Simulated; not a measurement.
# Cd2TeO (ordered alloy on wurtzite lattice): Wannier functions and tight-binding models, part 2 of 4

Aim: build maximally localised Wannier functions for Cd2TeO (ordered alloy on wurtzite lattice) from several sets of trial orbitals, and check spreads and centres. The runs, in order: PBE, anion s p, 6×6×4; PBE, anion s p, 6×6×2; PBE, anion p, 6×6×4; PBE, all s p, disentangled, 6×6×4; PBE, metal d and anion p, 6×6×4; PBE, metal d and anion p, disentangled, 6×6×4; PBE, metal d, 6×6×4; r2SCAN, anion s p, 6×6×4; r2SCAN, metal d and anion p, 6×6×4; r2SCAN, all s p, disentangled, 6×6×4 (level, trial orbitals, Wannier mesh).

Plane waves, PAW; no spin-orbit coupling unless a run is so named. The steps go on from the part before.

## (5) PBE, all s p, disentangled, 6×6×4

File input.yaml:

```yaml
crystal:
  lattice:
    - [4.0362731999, 0.0, 0.0]
    - [-2.0181365999, 3.4955151277, 0.0]
    - [0.0, 0.0, 6.930960447]
  atoms:
    - { symbol: O, position: [0.6666666667, 0.3333333333, 0.0047225656] }
    - { symbol: Te, position: [0.3333333333, 0.6666666667, 0.4819767945] }
    - { symbol: Cd, position: [0.6666666667, 0.3333333333, 0.6938280358] }
    - { symbol: Cd, position: [0.3333333333, 0.6666666667, 0.0694726041] }
kpoints:
  mp_grid: { grid: [6, 6, 4] }
  band_path:
    path:
      - [[0.0, 0.0, 0.0], [0.5, 5.296054615734e-17, -3.138092333648e-18], [0.3333333333333, 0.3333333333333, -2.092061555765e-18], [0.0, 0.0, 0.0], [2.299670567927e-36, 1.804316657513e-35, 0.5], [0.5, 5.322584945324e-17, 0.5], [0.3333333333333, 0.3333333333333, 0.5], [2.299670567927e-36, 1.804316657513e-35, 0.5]]
      - [[0.5, 5.322584945324e-17, 0.5], [0.5, 5.296054615734e-17, -3.138092333648e-18]]
      - [[0.3333333333333, 0.3333333333333, 0.5], [0.3333333333333, 0.3333333333333, -2.092061555765e-18]]
    npoints: 10
hamiltonian:
  xc: pbe
scf:
  occupations: { method: fermi_dirac, width: 0.02 }
  n_extra_bands: 16
output:
  forces: false
  stress: false
  eigenvalues: true
  wannier:
    kmesh: [6, 6, 4]
    projections:
      - { species: O, l: s, shell: 2 }
      - { species: O, l: p, shell: 2 }
      - { species: Te, l: s, shell: 5 }
      - { species: Te, l: p, shell: 5 }
      - { species: Cd, l: s, shell: 5 }
      - { species: Cd, l: p, shell: 5 }
    minimise: true
    write_hr: true
    conv_tol: 1.0e-08
    max_iter: 3000
    disentanglement: { window: [-16.52, 25.48], frozen_window: [1.48, 10.98] }
  write_density: true
  write_potential: true
  elf: true
  volumetric_format: npy
```

The run is started by

```console
dft run input.yaml --threads 4 --pin off --max-ram 3686MiB --backend cpu --events-out ev --progress --plain --runs-dir out
```

Output:

```text
Warning: RAYON_NUM_THREADS=4 ignored (pool sized by the plan → 4); use --threads N
Cd: the file doesn't list 5p, so it is added from the neutral free atom; the dataset's partial waves leave at most 1.3e-2 of an orbital's norm unspanned inside its sphere
scf.n_extra_bands = 16 over 31 filled bands (N_el = 62.0): the run solves 47 bands
Engine: dft, x86_64-unknown-linux-gnu
Pseudopotentials: kind: paw
Pseudopotential: O, paw, valence charge 6, recommended cutoff 420 eV (normal), O.paw
Pseudopotential: Te, paw, valence charge 16, recommended cutoff 420 eV (normal), Te.paw
Pseudopotential: Cd, paw, valence charge 20, recommended cutoff 420 eV (normal), Cd.paw
Functional definition: PBE
  parameter kappa = 0.804
  parameter beta = 0.06672455060314922
  exchange = pbe_x(kappa = kappa, mu = beta*pi^2/3)
  correlation = pbe_c(beta = beta)
Crystal: 4 atoms, lattice volume = 97.788 Å³
Basis set: ecut = 420 eV, 1919 PW (Γ)
Bands: 47, of which v1, the nominal top of the filled ones, is band 31 counted from 1 (30 counted from 0)
Symmetry: 6 space group operations
Space group: P3m1 (ITA 156), of the structure as read, at distance tolerance 4.6e-5 Å
k-points: 24 of 144 (time reversal used)
Non-local potential: O, projectors of the file, l = 0: 2, l = 1: 2, l = 2: 1
Non-local potential: Te, projectors of the file, l = 0: 2, l = 1: 2, l = 2: 2, l = 3: 2
Non-local potential: Cd, projectors of the file, l = 0: 3, l = 1: 2, l = 2: 2, l = 3: 1
PAW form: soft (Blöchl's): semilocal exchange-correlation on the pseudo side does not see the compensation charge
PAW one-centre angular grid: O, 110 points (default); XC on 64 Gauss nodes
PAW one-centre angular grid: Te, 590 points (default); XC on 64 Gauss nodes
PAW one-centre angular grid: Cd, 590 points (default); XC on 64 Gauss nodes
Initial density: superposition of atomic densities (neutral atoms: chi_scale 0, normalization atom), corrected by the library's trained network
Initial wavefunctions: pseudopotential atomic-orbital guess
Functional: x = pbe(κ = 0.804, μ = 0.2195149727645171), c = pbe(β = 0.06672455060314922)
SCF iter   1: F=—  HF=-24055.829204 eV  |F-HF|=—  |Δ(HF+E_count)|=         —  Δρ=1.93e-3  dr2=7.36e-3  ethr=1.77e-3  ⟨swp⟩=6.2  Hψ=4752  notcnv=0  defer=140
preconditioner: auto → LDOS  [insulator: Δε(μ)=0.165 eV  Ē_g=15.914 eV  σ=0.020 eV  W_gap=0.90  n_scr=22 (ndim 8)  ℏωp=22.5 eV  f_vac=0.133  D(μ)=0.67/eV (n_scr^D=2)  ε∞_Penn≈3.0  β→1.0]
SCF iter   2: F=—  HF=-24055.832797 eV  |F-HF|=—  |Δ(HF+E_count)|=   3.59e-3  Δρ=4.23e-3  dr2=3.04e-2  ethr=1.19e-5  ⟨swp⟩=2.8  Hψ=2105  notcnv=0  defer=227
SCF iter   3: F=—  HF=-24055.828315 eV  |F-HF|=—  |Δ(HF+E_count)|=   4.48e-3  Δρ=3.88e-4  dr2=3.41e-4  ethr=1.19e-5  ⟨swp⟩=2.4  Hψ=1531  notcnv=0  defer=227
SCF iter   4: F=—  HF=-24055.828295 eV  |F-HF|=—  |Δ(HF+E_count)|=   2.06e-5  Δρ=3.93e-4  dr2=1.61e-4  ethr=5.50e-7  ⟨swp⟩=2.0  Hψ=1282  notcnv=0  defer=227
SCF iter   5: F=—  HF=-24055.828265 eV  |F-HF|=—  |Δ(HF+E_count)|=   2.94e-5  Δρ=8.81e-5  dr2=1.01e-5  ethr=2.59e-7  ⟨swp⟩=2.0  Hψ=1348  notcnv=0  defer=227
SCF iter   6: F=—  HF=-24055.828260 eV  |F-HF|=—  |Δ(HF+E_count)|=   5.61e-6  Δρ=1.18e-5  dr2=2.19e-7  ethr=1.62e-8  ⟨swp⟩=2.0  Hψ=1555  notcnv=0  defer=227
SCF iter   7: F=-24055.828260 eV  HF=-24055.828260 eV  |F-HF|=1.82e-10  |Δ(HF+E_count)|=   4.06e-8  Δρ=4.56e-6  dr2=2.12e-8  ethr=1.61e-10  ⟨swp⟩=12.0  Hψ=5739  notcnv=0
SCF 1 converged in 7 iterations: F = -24055.828260 eV  dr2 = 2.12e-8
NSCF: frozen V_eff on 93 k-points
NSCF: frozen V_eff on 26 k-points
WARN: eigensolver did not converge (k=24): 1 band(s) unlocked after 20 sweeps at ethr=3.19e-12 eV (storage-precision floor; scheduled 1.00e-12 eV) (lowest unlocked band 46, counted from 0; max residual 1.24e-5 eV among the unlocked bands, 1.24e-5 eV over every band; other slots of this pass that fall short are told together in one closing line; warning suppressed until the next SCF loop or pass starts)
the Wannier pass solved 26 of the 144 points of its mesh, and has the states at the others by symmetry: states obtained by the crystal's operations at points that were solved too leave a residual of 4.15e-13 eV (read by the count's bands and the next), within 5.56e-6 eV
NSCF: frozen V_eff on 26 k-points
the Wannier pass solved 26 of the 144 points of its mesh, and has the states at the others by symmetry: states obtained by the crystal's operations at points that were solved too leave a residual of 5.83e-13 eV (read by the count's bands and the next), within 5.56e-6 eV
SCF converged after 7 iterations
Free energy (F): -24055.828260 eV
Harris-Foulkes:  -24055.828260 eV  (|F-HF|=1.82e-10)
Internal energy: -24055.826627 eV  (E = F + TS)
E sigma→0 (E₀):  -24055.827443 eV
Entropy (-TS):   -0.001633 eV (-0.408 meV/atom)
Fermi energy:    9.179517 eV
--- Per-component energies (eV) ---
  E_band       = -1228.542282
  E_kinetic    = 1363.042490
  E_local      = -9067.866941  (includes V_loc(G=0)·N_el)
  E_nonlocal   = -193.859653
  E_hartree    = 4403.825123
  E_xc         = -550.610763
  E_vxc        = -640.242866  (∫ρ·V_xc dr)
  E_paw        = -12987.575135  (= ΣΔE_a)
  E_vpaw       = -1497.270297  (= ΣTr[D̂ρ^β])
  E_aug_tail   = 0.002197  (compensation charges beyond the density's cutoff)
  E_ewald      = -7022.783945
  E_smearing   = -0.001633  (= −TS)
  E_closure    = -0.000000  (closes the sum)
  Σ components = -24055.828260   (vs F -24055.828260, Δ=0.00e0)
--- Band table (eV; the first three rows and the last of 24) ---
  k-point 0: bands = ["-93.2452", "-93.2423", "-54.3977", "-54.3471", "-54.3471", "-54.2831", "-54.2831", "-54.2452", "-27.2692", "-27.2477", "-27.2477", "-27.1808", "-27.1808", "-8.6814", "-2.6074", "0.4389", "0.4389", "0.4900", "0.5701", "0.5701", "0.8030", "0.8030", "0.9381", "0.9381", "0.9614", "3.7596", "6.7881", "6.7881", "7.2001", "7.6651", "9.4812", "9.4812", "12.6559", "14.9985", "15.3754", "15.3754", "15.8049", "17.1100", "17.1100", "18.1001", "18.4520", "18.7357", "18.7357", "20.2254", "20.2254", "20.6122", "23.3494"]
  k-point 1: bands = ["-93.2452", "-93.2423", "-54.3977", "-54.3471", "-54.3471", "-54.2831", "-54.2831", "-54.2452", "-27.2692", "-27.2477", "-27.2477", "-27.1808", "-27.1808", "-8.6805", "-2.5949", "0.4422", "0.4422", "0.5044", "0.5602", "0.5602", "0.7986", "0.8131", "0.8131", "0.9338", "0.9338", "4.1600", "6.3160", "6.8006", "6.8006", "8.6611", "9.4673", "9.4673", "12.2723", "13.7637", "15.3559", "15.3559", "16.6113", "16.8336", "16.8336", "18.1119", "19.1412", "19.1412", "19.3828", "20.7132", "20.7132", "20.9481", "22.9977"]
  k-point 2: bands = ["-93.2452", "-93.2423", "-54.3977", "-54.3471", "-54.3471", "-54.2831", "-54.2831", "-54.2451", "-27.2692", "-27.2477", "-27.2477", "-27.1808", "-27.1808", "-8.6795", "-2.5820", "0.4463", "0.4463", "0.5499", "0.5499", "0.5750", "0.5971", "0.8239", "0.8239", "0.9286", "0.9286", "4.7651", "5.5845", "6.8132", "6.8132", "9.4533", "9.4533", "9.5221", "11.4249", "13.4165", "15.3401", "15.3401", "16.6239", "16.6239", "16.6820", "18.2063", "19.4882", "19.4882", "20.1465", "21.7405", "21.7405", "21.7451", "22.3588"]
  k-point 23: bands = ["-93.2452", "-93.2423", "-54.3976", "-54.3475", "-54.3475", "-54.2836", "-54.2835", "-54.2451", "-27.2671", "-27.2484", "-27.2483", "-27.1786", "-27.1785", "-8.5820", "-1.9037", "0.4707", "0.4934", "0.5992", "0.7201", "0.7551", "0.8125", "0.8574", "0.9132", "1.2310", "1.4272", "4.3278", "4.6590", "5.4212", "6.3662", "6.4564", "7.5405", "11.3990", "12.0917", "12.6463", "12.6650", "15.4352", "16.5198", "17.2542", "17.7441", "18.1519", "18.2505", "19.1340", "21.9336", "22.6814", "22.9215", "24.3262", "25.9305"]
Wannier search: line search 1 of at most 3000: gauge-dependent spread (as the search counts it) 10.1761000 Å², largest recent change 7.0e0 Å² and fall left 4.5e-2 Å² against conv_tol 1.0e-8 Å², 0 stops escaped
```

Wall time 11 s (4 threads of Intel Xeon 6975P-C (Granite Rapids), shared host); peak memory 0.71 GiB.

The eigensolver's warning concerns residuals under 0.0001 eV, too small to move the results.

The windows are typed on the program's own energy scale, on which the last band filled by count tops at 9.48 eV (the bands overlap, so it is not filled everywhere).

The head of wannier.spreads.toml:

```toml
omega_i_ang2 = 25.758977965119698
omega_d_ang2 = 0.030371272955491104
omega_od_ang2 = 3.0203640089685235
omega_total_ang2 = 28.809713247043714
least_projectability = 0.5709566312126931
b_vectors_match_mmn = true
n_iter = 42
converged = true
rejected_fitted_steps = 2
dis_converged = true
dis_n_iter = 432
dis_n_moved = 0
dis_level_miss = 0.0024723071744907014
```

The functions (centres in Å, on-site energies from the highest level of the last filled band):

| n | x | y | z | spread (Å²) | on-site (eV) | nearest atoms | distance (Å) |
| --- | --- | --- | --- | --- | --- | --- | --- |
| 1 | 1.766 | 1.311 | 0.089 | 0.796 | -6.139 | O1 | 0.30 |
| 2 | 2.018 | 1.165 | -0.290 | 0.769 | -5.606 | O1 | 0.32 |
| 3 | 2.270 | 1.311 | 0.089 | 0.796 | -6.139 | O1 | 0.30 |
| 4 | 2.018 | 0.874 | 0.089 | 0.796 | -6.139 | O1 | 0.30 |
| 5 | -0.509 | 2.624 | 3.171 | 1.943 | -2.369 | Te2 | 0.61 |
| 6 | 0.000 | 2.330 | 3.913 | 1.838 | -2.380 | Te2 | 0.57 |
| 7 | 0.509 | 2.624 | 3.171 | 1.943 | -2.369 | Te2 | 0.61 |
| 8 | 0.000 | 1.742 | 3.171 | 1.943 | -2.369 | Te2 | 0.61 |
| 9 | 1.242 | 0.717 | 4.997 | 2.320 | 3.149 | Cd3 | 0.92 |
| 10 | 0.000 | 2.330 | -0.362 | 2.234 | 3.382 | Cd4 | 0.84 |
| 11 | 2.018 | 1.165 | 3.746 | 2.418 | 3.413 | Cd3 | 1.06 |
| 12 | 2.794 | 0.717 | 4.997 | 2.320 | 3.149 | Cd3 | 0.92 |
| 13 | 2.018 | 2.061 | 4.997 | 2.320 | 3.149 | Cd3 | 0.92 |
| 14 | -0.739 | 2.757 | 0.871 | 2.125 | 3.934 | Cd4 | 0.94 |
| 15 | 0.739 | 2.757 | 0.871 | 2.125 | 3.934 | Cd4 | 0.94 |
| 16 | 0.000 | 1.477 | 0.871 | 2.125 | 3.934 | Cd4 | 0.94 |

## (6) PBE, metal d and anion p, 6×6×4

Edit input.yaml of step 5 so:

```diff
@@ -22,3 +22,3 @@
   occupations: { method: fermi_dirac, width: 0.02 }
-  n_extra_bands: 16
+  n_extra_bands: 6
 output:
@@ -30,8 +30,5 @@
     projections:
-      - { species: O, l: s, shell: 2 }
+      - { species: Cd, l: d, shell: 4 }
       - { species: O, l: p, shell: 2 }
-      - { species: Te, l: s, shell: 5 }
       - { species: Te, l: p, shell: 5 }
-      - { species: Cd, l: s, shell: 5 }
-      - { species: Cd, l: p, shell: 5 }
     minimise: true
@@ -40,6 +37 @@
     max_iter: 3000
-    disentanglement: { window: [-16.52, 25.48], frozen_window: [1.48, 10.98] }
-  write_density: true
-  write_potential: true
-  elf: true
-  volumetric_format: npy
```

The run is started by

```console
dft run input.yaml --threads 4 --pin off --max-ram 3686MiB --backend cpu --events-out ev --progress --plain --runs-dir out
```

Output:

```text
Warning: RAYON_NUM_THREADS=4 ignored (pool sized by the plan → 4); use --threads N
scf.n_extra_bands = 6 over 31 filled bands (N_el = 62.0): the run solves 37 bands
[... 10 set-up lines as earlier in the session ...]
Crystal: 4 atoms, lattice volume = 97.788 Å³
Basis set: ecut = 420 eV, 1919 PW (Γ)
Bands: 37, of which v1, the nominal top of the filled ones, is band 31 counted from 1 (30 counted from 0)
[... 2 set-up lines as earlier in the session ...]
k-points: 24 of 144 (time reversal used)
[... 10 set-up lines as earlier in the session ...]
SCF iter   1: F=—  HF=-24055.828904 eV  |F-HF|=—  |Δ(HF+E_count)|=         —  Δρ=1.93e-3  dr2=7.30e-3  ethr=1.77e-3  ⟨swp⟩=6.8  Hψ=3590  notcnv=0  defer=1
preconditioner: auto → LDOS  [insulator: Δε(μ)=0.165 eV  Ē_g=11.527 eV  σ=0.020 eV  W_gap=0.90  n_scr=22 (ndim 8)  ℏωp=22.5 eV  f_vac=0.133  D(μ)=0.67/eV (n_scr^D=2)  ε∞_Penn≈4.8  β→1.0]
SCF iter   2: F=—  HF=-24055.832645 eV  |F-HF|=—  |Δ(HF+E_count)|=   3.74e-3  Δρ=4.13e-3  dr2=2.84e-2  ethr=1.18e-5  ⟨swp⟩=3.0  Hψ=1830  notcnv=0  defer=38
SCF iter   3: F=—  HF=-24055.828325 eV  |F-HF|=—  |Δ(HF+E_count)|=   4.32e-3  Δρ=4.16e-4  dr2=3.63e-4  ethr=1.18e-5  ⟨swp⟩=2.8  Hψ=1417  notcnv=0  defer=38
SCF iter   4: F=—  HF=-24055.828294 eV  |F-HF|=—  |Δ(HF+E_count)|=   3.12e-5  Δρ=3.60e-4  dr2=1.41e-4  ethr=5.85e-7  ⟨swp⟩=2.0  Hψ=1231  notcnv=0  defer=38
SCF iter   5: F=—  HF=-24055.828266 eV  |F-HF|=—  |Δ(HF+E_count)|=   2.76e-5  Δρ=8.53e-5  dr2=9.50e-6  ethr=2.27e-7  ⟨swp⟩=2.0  Hψ=1512  notcnv=0  defer=38
SCF iter   6: F=—  HF=-24055.828260 eV  |F-HF|=—  |Δ(HF+E_count)|=   6.54e-6  Δρ=1.19e-5  dr2=2.01e-7  ethr=1.53e-8  ⟨swp⟩=2.0  Hψ=1320  notcnv=0  defer=37
SCF iter   7: F=-24055.828260 eV  HF=-24055.828260 eV  |F-HF|=1.82e-11  |Δ(HF+E_count)|=   3.09e-8  Δρ=4.69e-6  dr2=2.12e-8  ethr=1.61e-10  ⟨swp⟩=7.8  Hψ=2969  notcnv=0
SCF 1 converged in 7 iterations: F = -24055.828260 eV  dr2 = 2.12e-8
NSCF: frozen V_eff on 93 k-points
NSCF: frozen V_eff on 26 k-points
the Wannier pass solved 26 of the 144 points of its mesh, and has the states at the others by symmetry: states obtained by the crystal's operations at points that were solved too leave a residual of 3.19e-13 eV (read by the count's bands and the next), within 5.56e-6 eV
NSCF: frozen V_eff on 26 k-points
the Wannier pass solved 26 of the 144 points of its mesh, and has the states at the others by symmetry: states obtained by the crystal's operations at points that were solved too leave a residual of 4.99e-13 eV (read by the count's bands and the next), within 5.56e-6 eV
SCF converged after 7 iterations
Free energy (F): -24055.828260 eV
Harris-Foulkes:  -24055.828260 eV  (|F-HF|=1.82e-11)
Internal energy: -24055.826627 eV  (E = F + TS)
E sigma→0 (E₀):  -24055.827443 eV
Entropy (-TS):   -0.001633 eV (-0.408 meV/atom)
Fermi energy:    9.179517 eV
--- Per-component energies (eV) ---
  E_band       = -1228.543027
  E_kinetic    = 1363.042644
  E_local      = -9067.868082  (includes V_loc(G=0)·N_el)
  E_nonlocal   = -193.859388
  E_hartree    = 4403.826031
  E_xc         = -550.610756
  E_vxc        = -640.242854  (∫ρ·V_xc dr)
  E_paw        = -12987.575329  (= ΣΔE_a)
  E_vpaw       = -1497.270352  (= ΣTr[D̂ρ^β])
  E_aug_tail   = 0.002197  (compensation charges beyond the density's cutoff)
  E_ewald      = -7022.783945
  E_smearing   = -0.001633  (= −TS)
  E_closure    = -0.000000  (closes the sum)
  Σ components = -24055.828260   (vs F -24055.828260, Δ=0.00e0)
--- Band table (eV; the first three rows and the last of 24) ---
  k-point 0: bands = ["-93.2452", "-93.2423", "-54.3977", "-54.3471", "-54.3471", "-54.2831", "-54.2831", "-54.2452", "-27.2692", "-27.2477", "-27.2477", "-27.1808", "-27.1808", "-8.6815", "-2.6074", "0.4389", "0.4389", "0.4900", "0.5701", "0.5701", "0.8030", "0.8030", "0.9381", "0.9381", "0.9614", "3.7596", "6.7880", "6.7880", "7.2001", "7.6651", "9.4812", "9.4812", "12.6559", "14.9985", "15.3754", "15.3754", "15.8049"]
  k-point 1: bands = ["-93.2452", "-93.2423", "-54.3977", "-54.3471", "-54.3471", "-54.2831", "-54.2831", "-54.2452", "-27.2692", "-27.2477", "-27.2477", "-27.1808", "-27.1808", "-8.6805", "-2.5949", "0.4422", "0.4422", "0.5043", "0.5602", "0.5602", "0.7986", "0.8131", "0.8131", "0.9338", "0.9338", "4.1600", "6.3160", "6.8005", "6.8005", "8.6611", "9.4673", "9.4673", "12.2723", "13.7637", "15.3559", "15.3559", "16.6113"]
  k-point 2: bands = ["-93.2452", "-93.2423", "-54.3977", "-54.3471", "-54.3471", "-54.2831", "-54.2831", "-54.2452", "-27.2692", "-27.2477", "-27.2477", "-27.1808", "-27.1808", "-8.6796", "-2.5820", "0.4463", "0.4463", "0.5499", "0.5499", "0.5750", "0.5971", "0.8239", "0.8239", "0.9286", "0.9286", "4.7651", "5.5845", "6.8132", "6.8132", "9.4533", "9.4533", "9.5220", "11.4249", "13.4165", "15.3401", "15.3401", "16.6239"]
  k-point 23: bands = ["-93.2452", "-93.2423", "-54.3977", "-54.3475", "-54.3475", "-54.2837", "-54.2835", "-54.2451", "-27.2671", "-27.2484", "-27.2483", "-27.1786", "-27.1785", "-8.5820", "-1.9037", "0.4707", "0.4934", "0.5992", "0.7201", "0.7551", "0.8125", "0.8574", "0.9132", "1.2310", "1.4272", "4.3278", "4.6590", "5.4212", "6.3662", "6.4564", "7.5405", "11.3990", "12.0917", "12.6463", "12.6650", "15.4352", "16.5198"]
Wannier search: line search 1 of at most 3000: gauge-dependent spread (as the search counts it) 0.8750187 Å², largest recent change 3.8e-1 Å² and fall left 2.9e-4 Å² against conv_tol 1.0e-8 Å², 0 stops escaped
WARN: <dir> 400 periodic images of 378 elements of H(R) lie 4.88e-4 to 1.95e-3 Å beyond their element's nearest image, near the 9.77e-4 Å window within which an element is shared among its images; whether they share it moves the interpolated H(k) by 1.2e-3 eV (Frobenius norm, root mean square over the Brillouin zone); at the model's own mesh points H(k) does not change
```

Run time: 7.6 s. Hardware: 4 threads of Intel Xeon 6975P-C (Granite Rapids), shared host; peak memory 0.63 GiB.

wannier.win, as written (k points left out):

```
! dft wannier90 interface
! projections by site (counted from 0) and shell: 2 4D, 3 4D, 0 2P, 1 5P
! states of the run's bands (counted from 1): 16-25, combinations of 26-32
! their least projectability: 0.7294
num_bands = 16
num_wann  = 16
num_iter  = 2000
conv_tol = 1e-8
conv_window = 5
guiding_centres = true
write_hr = true

begin unit_cell_cart
Ang
  4.036273199884004  -2.886751587487662e-11  0.0
  -2.018136599917002  3.4955151277282868  0.0
  0.0  0.0  6.930960447
end unit_cell_cart

begin atoms_frac
O  0.6666666666666666  0.33333333333333326  0.0047225656
Te  0.3333333333333333  0.6666666666666666  0.4819767945
Cd  0.6666666666666666  0.33333333333333326  0.6938280358
Cd  0.3333333333333333  0.6666666666666666  0.0694726041
end atoms_frac

mp_grid = 6 6 4
```

wannier.win names the bands that the functions span: 16-25, combinations of 26-32 (counted from 1; 31 are filled by count, though the bands overlap). Combinations are drawn from entangled bands, so such a model needn't follow any one band.

The head of wannier.spreads.toml:

```toml
omega_i_ang2 = 19.122471518079806
omega_d_ang2 = 0.01400985082472133
omega_od_ang2 = 0.8568379385246906
omega_total_ang2 = 19.993319307429218
least_projectability = 0.7293922287141998
b_vectors_match_mmn = true
n_iter = 83
converged = true
rejected_fitted_steps = 2
```

The functions (centres in Å, on-site energies from the highest level of the last filled band):

| n | x | y | z | spread (Å²) | on-site (eV) | nearest atoms | distance (Å) |
| --- | --- | --- | --- | --- | --- | --- | --- |
| 1 | 2.052 | 1.185 | 4.796 | 0.714 | -8.380 | Cd3 | 0.04 |
| 2 | 1.986 | 1.184 | 4.798 | 0.696 | -8.403 | Cd3 | 0.04 |
| 3 | 2.017 | 1.126 | 4.795 | 0.717 | -8.376 | Cd3 | 0.04 |
| 4 | 2.019 | 1.166 | 4.769 | 0.817 | -8.463 | Cd3 | 0.04 |
| 5 | 2.018 | 1.164 | 4.769 | 0.819 | -8.461 | Cd3 | 0.04 |
| 6 | 0.001 | 2.330 | 0.513 | 0.798 | -8.482 | Cd4 | 0.03 |
| 7 | -0.001 | 2.331 | 0.492 | 0.576 | -8.622 | Cd4 | 0.01 |
| 8 | 0.000 | 2.330 | 0.492 | 0.575 | -8.622 | Cd4 | 0.01 |
| 9 | 0.010 | 2.319 | 0.479 | 0.573 | -8.396 | Cd4 | 0.02 |
| 10 | -0.010 | 2.341 | 0.479 | 0.573 | -8.396 | Cd4 | 0.02 |
| 11 | 2.020 | 1.165 | -0.097 | 1.341 | -4.131 | O1 | 0.13 |
| 12 | 1.968 | 1.218 | 0.035 | 1.293 | -4.118 | O1 | 0.07 |
| 13 | 2.065 | 1.112 | 0.035 | 1.293 | -4.118 | O1 | 0.07 |
| 14 | 0.016 | 2.321 | 3.179 | 3.319 | -3.814 | Te2 | 0.16 |
| 15 | -0.076 | 2.223 | 3.560 | 2.945 | -2.912 | Te2 | 0.26 |
| 16 | 0.056 | 2.450 | 3.560 | 2.945 | -2.912 | Te2 | 0.26 |

[end of part 2 of 4]
